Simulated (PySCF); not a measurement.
# C₂H₇BBrN: a tour of settings, part 2 of 2

PySCF 2.14.0. Atoms count from 0. The steps go on from the part before.

## (5) Shielding tensors: BLYP/pcSseg-1

The job: settings as JSON, then the geometry in Å.

```
{"job": {"kind": "nmr", "xc": "BLYP", "basis": "pcSseg-1", "pop": true, "scf": {"guess": "random", "max_cycle": 93}}, "charge": 0, "multiplicity": 1}
C     -1.637404    -0.193980     0.121164
C     -0.335238    -0.284570    -0.669367
N      0.815878    -0.230664     0.207473
B      1.805930     0.722461     0.245521
Br     3.170538     0.550311     1.541170
H     -1.673402     0.737536     0.681315
H     -1.718616    -1.023021     0.821358
H     -2.486238    -0.228830    -0.555686
H     -0.265115     0.545791    -1.374961
H     -0.313625    -1.222749    -1.237131
H      0.817466    -0.996094     0.870742
H      1.821025     1.623122    -0.501107
```

Method: GIAO BLYP/pcSseg-1 NMR shielding, non-relativistic, gas phase.

Log:

```text
start from random orthonormal orbitals
final grid: 95296 points
cycle   1  E = -2429.2527893591  dE = -1.695e+03  |g| = 6.804e+01  |ddm| = 1.400e+02
cycle   2  E = -2159.5281689675  dE =  2.697e+02  |g| = 3.084e+01  |ddm| = 3.786e+01
cycle   3  E = -2370.8280694690  dE = -2.113e+02  |g| = 2.962e+01  |ddm| = 4.193e+01
cycle   4  E = -2712.2848185825  dE = -3.415e+02  |g| = 8.735e+00  |ddm| = 3.633e+01
cycle   5  E = -2659.3393822005  dE =  5.295e+01  |g| = 9.971e+00  |ddm| = 1.998e+01
cycle   6  E = -2697.1412608559  dE = -3.780e+01  |g| = 8.512e+00  |ddm| = 2.270e+01
cycle   7  E = -2685.4591834170  dE =  1.168e+01  |g| = 8.933e+00  |ddm| = 1.962e+01
cycle   8  E = -2733.2595310983  dE = -4.780e+01  |g| = 1.741e+00  |ddm| = 1.280e+01
cycle   9  E = -2733.7461938816  dE = -4.867e-01  |g| = 9.217e-01  |ddm| = 1.790e+00
cycle  10  E = -2733.8244696480  dE = -7.828e-02  |g| = 6.704e-01  |ddm| = 1.333e+00
cycle  11  E = -2733.9162888063  dE = -9.182e-02  |g| = 1.391e-01  |ddm| = 6.352e-01
cycle  12  E = -2733.9214925645  dE = -5.204e-03  |g| = 3.156e-02  |ddm| = 1.440e-01
cycle  13  E = -2733.9217548278  dE = -2.623e-04  |g| = 8.717e-03  |ddm| = 4.021e-02
cycle  14  E = -2733.9217700268  dE = -1.520e-05  |g| = 2.407e-03  |ddm| = 7.319e-03
cycle  15  E = -2733.9217716349  dE = -1.608e-06  |g| = 1.400e-03  |ddm| = 4.503e-03
cycle  16  E = -2733.9217720431  dE = -4.082e-07  |g| = 1.986e-04  |ddm| = 1.134e-03
cycle  17  E = -2733.9217720525  dE = -9.322e-09  |g| = 7.266e-05  |ddm| = 2.693e-04
cycle  18  E = -2733.9217720537  dE = -1.246e-09  |g| = 1.703e-05  |ddm| = 7.366e-05
cycle  19  E = -2733.9217720538  dE = -6.366e-11  |g| = 4.176e-06  |ddm| = 2.127e-05
converged SCF energy = -2733.9217720538

GIAO shielding tensors (ppm)
atom      isotropic    diamagn.    paramagn.     s11        s22        s33       span
  0 C      155.170     246.218     -91.048    137.646    150.342    177.522     39.876
  1 C      127.890     243.624    -115.734    105.013    120.826    157.832     52.819
  2 N       97.604     320.684    -223.080     -6.570    139.057    160.326    166.896
  3 B       58.793     194.727    -135.934     29.377     52.389     94.615     65.238
  4 Br    2386.685    3124.013    -737.329   1918.439   2550.117   2691.499    773.060
  5 H       30.594      30.410       0.184     27.549     29.327     34.906      7.357
  6 H       30.638      30.221       0.417     27.438     29.210     35.267      7.829
  7 H       30.568      28.786       1.782     26.755     27.718     37.232     10.477
  8 H       28.401      30.769      -2.369     24.191     29.161     31.850      7.658
  9 H       28.347      29.499      -1.153     23.225     28.197     33.618     10.392
 10 H       27.238      32.978      -5.740     21.582     28.402     31.732     10.150
 11 H       26.627      30.464      -3.836     23.945     25.404     30.533      6.588
```

It took 24 s on 1 thread of Arm Neoverse V2, shared host; peak memory 0.62 GiB.

Despite a poor start guess, the SCF converged in 19 cycles.

The references, computed at this level on geometries of the same kind, shield at (ppm): 1H TMS 31.80, 13C TMS 178.1, 15N NH3 265.1, 11B BF3·OEt2 92.3. Their shielding less the atom's gives the shift. The references are single molecules in the gas phase, so shifts against H2O, NH3, PH3, H3PO4 or CFCl3 are not on the usual liquid scales and can be off by tens of ppm. Atoms listed in one row are averaged.

| atoms | environment | σ (ppm) | δ (ppm) |
| --- | --- | --- | --- |
| C1 | sp3 CH2 bonded to N | 127.9 | 50.2 |
| C0 | methyl carbon | 155.2 | 22.9 |
| H11 | hydrogen on a boron bonded to Br, N | 26.63 | 5.17 |
| H10 | hydrogen on a nitrogen bonded to C, B | 27.24 | 4.56 |
| H8, H9 | hydrogen on an sp3 CH2 bonded to N | 28.37 | 3.43 |
| H5, H6, H7 | hydrogen on a methyl carbon | 30.60 | 1.20 |
| N2 | nitrogen bonded to C, B, H | 97.6 | 167.5 |
| B3 | boron bonded to Br, N, H | 58.8 | 33.5 |
| Br4 | bromine bonded to B | 2387 | – |

Charges from the same density, by scheme (e):

| atoms | Mulliken | IAO | Hirshfeld | ESP fit |
| --- | --- | --- | --- | --- |
| C0 | -0.17 | -0.40 | -0.09 | -0.29 |
| C1 | 0.03 | -0.12 | 0.01 | 0.45 |
| N2 | -0.41 | -0.34 | -0.14 | -0.34 |
| B3 | 0.25 | -0.02 | 0.09 | -0.03 |
| Br4 | -0.22 | -0.05 | -0.09 | -0.12 |

Mayer bond orders: C0–C1 1.08, C1–N2 0.97, N2–B3 1.39, B3–Br4 1.12.

The fields below are evaluated on a grid from the run's orbitals.

Frontier orbitals at BLYP/pcSseg-1, with the share of their density that lies nearest to each atom:

| orbital | energy (eV) | lies on |
| --- | --- | --- |
| HOMO | -6.11 | Br4 43 %; N2 36 % |
| LUMO | -0.49 | B3 48 %; N2 16 %; H11 15 % |

ELF in a plane through or near 6 of the atoms.

Ten even steps from '0' (0.00) to '9' (1.00):
```
0000000000000000000000000000
0000000000000000000000000000
0000001100000000000000000000
0000135541000000011000000000
0001467762000000599610000000
0013678872001000899930000000
0025742772024201999940000000
0147646262146401899820000000
0157736374477602557531000000
0147864761688736653998200000
0036776629276547858999400000
0013432353331366647999300000
0000100699820699402897000000
0000000999920999700130000000
0000000999910899800000000000
0000000799700699600000000000
0000000033100034100000000000
0000000000000000000000000000
0000000000000000000000000000
0000000000000000000000000000
```
The map spans 12.1 Å across and 8.1 Å up, centred on the molecule. Atoms in the plane (x, y in Å): C0 (1.6, 0.3), B3 (-1.9, -0.2), Br4 (-3.4, 0.9), H6 (1.7, 1.3), H7 (2.5, -0.3), H8 (0.4, -1.5).

On the surface of density 0.002 e/bohr³ the electrostatic potential runs from -0.75 V near Br4 to 1.63 V near H10.

## (6) NMR shieldings: BHandHLYP/def2-SVP

Same as in step 5 but for these lines:

```diff
@@ -1,2 +1,2 @@
-{"job": {"kind": "nmr", "xc": "BLYP", "basis": "pcSseg-1", "pop": true, "scf": {"guess": "random", "max_cycle": 93}}, "charge": 0, "multiplicity": 1}
+{"job": {"kind": "nmr", "xc": "BHandHLYP", "basis": "def2-SVP", "pop": false}, "charge": 0, "multiplicity": 1}
 C     -1.637404    -0.193980     0.121164
```

Level: GIAO BHandHLYP/def2-SVP NMR shielding, non-relativistic, gas phase.

Log:

```text
coarse grid: 45296 points
cycle   1  E = -2733.7025477543  dE = -5.310e-01  |g| = 2.895e-01  |ddm| = 3.318e+00
cycle   2  E = -2733.7198765180  dE = -1.733e-02  |g| = 1.858e-01  |ddm| = 4.990e-01
cycle   3  E = -2733.7271669058  dE = -7.290e-03  |g| = 5.422e-02  |ddm| = 1.919e-01
cycle   4  E = -2733.7277731020  dE = -6.062e-04  |g| = 1.641e-02  |ddm| = 5.234e-02
cycle   5  E = -2733.7278374809  dE = -6.438e-05  |g| = 4.456e-03  |ddm| = 1.925e-02
cycle   6  E = -2733.7278413604  dE = -3.880e-06  |g| = 4.760e-04  |ddm| = 4.022e-03
final grid: 95296 points
cycle   7  E = -2733.7278351616  dE = -7.668e-08  |g| = 3.332e-04  |ddm| = 1.430e-03
cycle   8  E = -2733.7278351701  dE = -8.542e-09  |g| = 3.014e-04  |ddm| = 6.888e-04
cycle   9  E = -2733.7278351934  dE = -2.322e-08  |g| = 3.005e-05  |ddm| = 3.065e-04
cycle  10  E = -2733.7278351936  dE = -2.337e-10  |g| = 1.107e-05  |ddm| = 4.086e-05
converged SCF energy = -2733.7278351936

GIAO shielding tensors (ppm)
atom      isotropic    diamagn.    paramagn.     s11        s22        s33       span
  0 C      175.902     244.105     -68.203    160.246    172.824    194.635     34.388
  1 C      154.082     242.368     -88.287    134.264    146.382    181.599     47.334
  2 N      138.256     311.478    -173.222     40.635    175.370    198.761    158.126
  3 B       78.140     200.541    -122.401     50.113     70.642    113.664     63.551
  4 Br    2583.223    3123.304    -540.081   2191.570   2734.239   2823.861    632.290
  5 H       30.884      30.492       0.392     27.441     29.508     35.705      8.264
  6 H       30.959      30.215       0.744     27.343     29.452     36.083      8.740
  7 H       30.972      28.804       2.168     26.865     27.938     38.112     11.248
  8 H       28.814      31.035      -2.221     24.194     29.204     33.043      8.848
  9 H       28.905      29.686      -0.781     23.654     28.437     34.624     10.970
 10 H       27.926      31.831      -3.904     21.150     30.080     32.548     11.398
 11 H       26.849      31.809      -4.960     24.000     26.303     30.245      6.246
```

Run time: 6.9 s. Hardware: 1 thread of Arm Neoverse V2, shared host; peak memory 0.62 GiB.

This run: σ C1 154.1, C0 175.9, N2 138.3, B3 78.1, H11 26.85, H10 27.93 ppm.

## (7) Run by run: spin-spin couplings

Couplings (Hz), each a mean over the pairs like the one named, with basis size and wall time:

| run | B3–H11 | C1–H8 | C0–H5 | N2–H10 | C0–C1 | N2–B3 | C1–N2 | functions | time |
| --- | --- | --- | --- | --- | --- | --- | --- | --- | --- |
| revPBE/pcseg-1 | 159.0 | 144.4 | 131.7 | -74.9 | 43.0 | -38.6 | -13.4 | 118 | 11 s |
| BHandHLYP/pcSseg-1 | 165.1 | 160.0 | 145.9 | -85.7 | 52.0 | -41.7 | -19.5 | 144 | 19 s |
| PBE0/aug-cc-pVDZ | 148.4 | 140.7 | 139.7 | -85.5 | 86.5 | -30.9 | -23.3 | 191 | 27 s |

## (8) Side by side: NMR shifts

Shifts (ppm), means over like atoms, with basis size and wall time:

| run | C1 | C0 | H11 | H10 | H8 | H5 | N2 | functions | time |
| --- | --- | --- | --- | --- | --- | --- | --- | --- | --- |
| BLYP/pcSseg-1 | 50.2 | 22.9 | 5.17 | 4.56 | 3.43 | 1.20 | 167.5 | 144 | 24 s |
| BHandHLYP/def2-SVP | 42.2 | 20.4 | 5.15 | 4.07 | 3.14 | 1.06 | 133.9 | 123 | 6.9 s |

## (9) What came out

This closing draws on all 2 parts.

```
                                                              quantity                       value
                        largest coupling of the table (revPBE/pcseg-1)    1J(B,H) B3–H11, 159.0 Hz
                                13C shifts against TMS (BLYP/pcSseg-1)              50.2, 22.9 ppm
1H shifts against TMS (BLYP/pcSseg-1, means over atoms taken as alike)  5.17, 4.56, 3.43, 1.20 ppm
                                15N shifts against NH3 (BLYP/pcSseg-1)                   167.5 ppm
                           11B shifts against BF3·OEt2 (BLYP/pcSseg-1)                    33.5 ppm
                                      shieldings of Br (BLYP/pcSseg-1)              Br4 2386.7 ppm
                                 surface potential, least and greatest          -0.75 V and 1.63 V
                              range of J(B3,H11), mean over like pairs           148.4 to 165.1 Hz
                                              range of the shift of N2          133.9 to 167.5 ppm
```

**Reading.** Single values in the summary come from the first run of each kind that ended normally (revPBE/pcseg-1; BLYP/pcSseg-1), which need not be the best level. In the run at revPBE/pcseg-1, the largest coupling of the table is B3–H11, 159.0 Hz, of which the Fermi-contact term gives 157.7 Hz. Couplings across rotatable bonds belong to this one conformer; where others are populated, the observed values are averages. At BLYP/pcSseg-1: The largest span, 773 ppm, is at Br4, where the paramagnetic term is -737 ppm. By nearest atom (BLYP/pcSseg-1), the HOMO sits on Br4 43 %; N2 36 % and the LUMO on B3 48 %; N2 16 %. The coupling B3–H11, as a mean over pairs of its kind, runs from 148.4 Hz (PBE0/aug-cc-pVDZ) to 165.1 Hz (BHandHLYP/pcSseg-1). Among the atoms with a shift in every run: Across the 2 runs the shift of N2 moves most, between 133.9 (BHandHLYP/def2-SVP) and 167.5 ppm (BLYP/pcSseg-1). Spin-orbit coupling is left out, which matters for shieldings and couplings at and beside the heavy atoms. Couplings from bases without tight functions are rough.
